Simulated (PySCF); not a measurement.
**H5InOSi (SMILES [SiH3][O][InH2]): a chain of runs**

We compute the energy along one coordinate (CCSD(T)/LANL2DZ), then the energy along one coordinate (MP2/pob-TZVP) of H5InOSi. The job is set up through a Python script.

The calculation is run with PySCF 2.14.0.

## 1. The molecule

H5InOSi has 8 atoms, charge 0, and is taken as a singlet. As SMILES, `[SiH3][O][InH2]`. Geometry: relaxed at PBE0-D4/def2-TZVP.

Bond lengths: Si1–O2 1.622 Å, O2–In3 1.992 Å, Si1–H4 1.496 Å, Si1–H5 1.490 Å, Si1–H6 1.490 Å, In3–H7 1.702 Å, In3–H8 1.706 Å. Angles: Si1–O2–In3 138.5°, O2–Si1–H4 111.8°, O2–Si1–H5 110.7°, O2–Si1–H6 110.8°, O2–In3–H7 110.2°, O2–In3–H8 112.5°, H4–Si1–H5 107.6°, H4–Si1–H6 107.6°, H5–Si1–H6 108.1°, H7–In3–H8 137.3°.

## 2. An energy scan at CCSD(T)/LANL2DZ (core potential, max memory mb 1860) (run 1)

File input.py:

```python
# [SiH3][O][InH2]
import numpy
from pyscf import gto, cc
from scipy.spatial.transform import Rotation

mol = gto.Mole()
mol.atom = [
    ('Si', (-0.753000, 1.124300, -0.423600)),
    ('O', (0.586500, 0.344800, 0.055100)),
    ('In', (1.131700, -1.494700, 0.592700)),
    ('H', (-1.935600, 0.210400, -0.485400)),
    ('H', (-0.565400, 1.712300, -1.780300)),
    ('H', (-1.085700, 2.230200, 0.518600)),
    ('H', (2.789700, -1.527900, 0.974400)),
    ('H', (-0.168200, -2.599400, 0.548400)),
]
mol.verbose = 3
mol.max_memory = 1860
mol.basis = 'lanl2dz'
mol.ecp = {'Si': 'lanl2dz', 'In': 'lanl2dz'}
mol.build()

x0 = mol.atom_coords(unit='angstrom')
axis = x0[1] - x0[2]
r0 = 179.964  # dihedral 7-3-2-1 of the start, degrees
axis /= numpy.linalg.norm(axis)

scan, good = [], []
for r in [0, 30, 60, 90, 120, 150, 180]:
    xyz = x0.copy()
    xyz[[0, 1, 3, 4, 5]] = Rotation.from_rotvec(axis * numpy.radians(r - r0)).apply(x0[[0, 1, 3, 4, 5]] - x0[1]) + x0[1]
    mol.set_geom_(xyz, unit='angstrom')
    mf = mol.RHF()
    mf.kernel()
    mycc = cc.CCSD(mf, frozen=1)
    mycc.kernel()
    e_t = mycc.ccsd_t()
    e_tot = mycc.e_tot + e_t
    scan.append((r, e_tot))
    good.append(mf.converged and mycc.converged)
    print('dihedral = %.1f deg   E = %.8f Eh   converged: %s' % (r, e_tot, good[-1]))

e0 = min(e for r, e in scan)
print('angle   E - Emin (kcal/mol)')
for r, e in scan:
    print('%6.3f %10.3f' % (r, (e - e0) * 627.5095))
```

Launch:

```bash
$ OMP_NUM_THREADS=1 python input.py
```

The program printed:

```text
converged SCF energy = -83.3130224492031
E(CCSD) = -83.55042884340314  E_corr = -0.2374063942000208
CCSD(T) correction = -0.00400393583603902
dihedral = 0.0 deg   E = -83.55443278 Eh   converged: True
converged SCF energy = -83.3124139183455
E(CCSD) = -83.54959814860045  E_corr = -0.2371842302549775
CCSD(T) correction = -0.00398682520050143
dihedral = 30.0 deg   E = -83.55358497 Eh   converged: True
converged SCF energy = -83.311186861704
E(CCSD) = -83.54797206413407  E_corr = -0.2367852024301185
CCSD(T) correction = -0.00395875605432839
dihedral = 60.0 deg   E = -83.55193082 Eh   converged: True
converged SCF energy = -83.3105444106762
E(CCSD) = -83.54716034759595  E_corr = -0.2366159369197762
CCSD(T) correction = -0.00394884119148796
dihedral = 90.0 deg   E = -83.55110919 Eh   converged: True
converged SCF energy = -83.3111228545908
E(CCSD) = -83.54795407960343  E_corr = -0.2368312250126589
CCSD(T) correction = -0.00396469724317873
dihedral = 120.0 deg   E = -83.55191878 Eh   converged: True
converged SCF energy = -83.3123090713791
E(CCSD) = -83.54956373339422  E_corr = -0.2372546620151429
CCSD(T) correction = -0.00399639068965922
dihedral = 150.0 deg   E = -83.55356012 Eh   converged: True
converged SCF energy = -83.3129038505999
E(CCSD) = -83.55038423670032  E_corr = -0.2374803861004254
CCSD(T) correction = -0.00401433872641265
dihedral = 180.0 deg   E = -83.55439858 Eh   converged: True
angle   E - Emin (kcal/mol)
 0.000      0.000
30.000      0.532
60.000      1.570
90.000      2.086
120.000      1.578
150.000      0.548
180.000      0.021
```

Wall time 12 s (1 thread of Intel Xeon at 2.70GHz, shared host); peak memory 0.13 GiB.

The scan, from its lowest point:

```csv
H7–In3–O2–Si1 (°),energy (kJ/mol)
0.000,0.0
30.000,2.2
60.000,6.6
90.000,8.7
120.000,6.6
150.000,2.3
180.000,0.1
```

## 3. The energy along one coordinate at MP2/pob-TZVP (max memory mb 1860) (run 2)

File geometry.xyz:

```xyz
8
H5InOSi
Si    -0.753000     1.124300    -0.423600
O      0.586500     0.344800     0.055100
In     1.131700    -1.494700     0.592700
H     -1.935600     0.210400    -0.485400
H     -0.565400     1.712300    -1.780300
H     -1.085700     2.230200     0.518600
H      2.789700    -1.527900     0.974400
H     -0.168200    -2.599400     0.548400
```

File input.py:

```python
# [SiH3][O][InH2]
import numpy
from pyscf import gto, mp
from scipy.spatial.transform import Rotation

mol = gto.M(
    atom='geometry.xyz',
    max_memory=1860,
    spin=0,
    verbose=3,
    basis='pob-tzvp',
)

x0 = mol.atom_coords(unit='angstrom')
axis = x0[1] - x0[2]
r0 = 179.964  # dihedral 7-3-2-1 of the start, degrees
axis /= numpy.linalg.norm(axis)
dm = None
scan, good = [], []
for r in [0, 30, 60, 90, 120, 150, 180]:
    xyz = x0.copy()
    xyz[[0, 1, 3, 4, 5]] = Rotation.from_rotvec(axis * numpy.radians(r - r0)).apply(x0[[0, 1, 3, 4, 5]] - x0[1]) + x0[1]
    mol.set_geom_(xyz, unit='angstrom')
    mf = mol.RHF()
    mf.kernel(dm0=dm)
    dm = mf.make_rdm1()
    pt = mp.MP2(mf, frozen=24).run()
    e_final = pt.e_tot
    scan.append((r, e_final))
    good.append(mf.converged)
    print('dihedral = %.1f deg   E = %.8f Eh   converged: %s' % (r, e_final, good[-1]))

e0 = min(e for r, e in scan)
print('angle   E - Emin (kcal/mol)')
for r, e in scan:
    print('%6.3f %10.3f' % (r, (e - e0) * 627.5095))
```

Launch:

```bash
$ OMP_NUM_THREADS=1 python input.py
```

The program printed:

```text
WARN: ECP not specified. The basis set pob-tzvp include an ECP. Recommended ECP: pob-TZVP.

converged SCF energy = -2522.10964869755
E(RMP2) = -2522.42056506455  E_corr = -0.310916367000094
E(SCS-RMP2) = -2522.4311606423  E_corr = -0.321511944750209
dihedral = 0.0 deg   E = -2522.42056506 Eh   converged: True
converged SCF energy = -2522.11442642871
E(RMP2) = -2522.4252999742  E_corr = -0.310873545481817
E(SCS-RMP2) = -2522.43590177778  E_corr = -0.321475349062273
dihedral = 30.0 deg   E = -2522.42529997 Eh   converged: True
converged SCF energy = -2522.12720991469
E(RMP2) = -2522.43803827699  E_corr = -0.310828362305204
E(SCS-RMP2) = -2522.44864392969  E_corr = -0.321434015005613
dihedral = 60.0 deg   E = -2522.43803828 Eh   converged: True
converged SCF energy = -2522.13478248474
E(RMP2) = -2522.44561819092  E_corr = -0.310835706176428
E(SCS-RMP2) = -2522.45622096645  E_corr = -0.321438481712486
dihedral = 90.0 deg   E = -2522.44561819 Eh   converged: True
converged SCF energy = -2522.12554258562
E(RMP2) = -2522.43640471641  E_corr = -0.310862130790129
E(SCS-RMP2) = -2522.44700806418  E_corr = -0.321465478563361
dihedral = 120.0 deg   E = -2522.43640472 Eh   converged: True
converged SCF energy = -2522.11117243249
E(RMP2) = -2522.42209052121  E_corr = -0.310918088716188
E(SCS-RMP2) = -2522.43269039287  E_corr = -0.321517960378907
dihedral = 150.0 deg   E = -2522.42209052 Eh   converged: True
converged SCF energy = -2522.10566781089
E(RMP2) = -2522.41662648709  E_corr = -0.310958676200572
E(SCS-RMP2) = -2522.42722121348  E_corr = -0.321553402594851
dihedral = 180.0 deg   E = -2522.41662649 Eh   converged: True
angle   E - Emin (kcal/mol)
 0.000     15.721
30.000     12.750
60.000      4.756
90.000      0.000
120.000      5.782
150.000     14.764
180.000     18.193
```

It took 25 s on 1 thread of Intel Xeon at 2.70GHz, shared host; peak memory 0.42 GiB.

## 4. What came out

| quantity | value |
| --- | --- |
| run 2, MP2/pob-TZVP | no result (valence basis without its core potential) |

What this shows: 1 of the 2 runs gave no usable result.
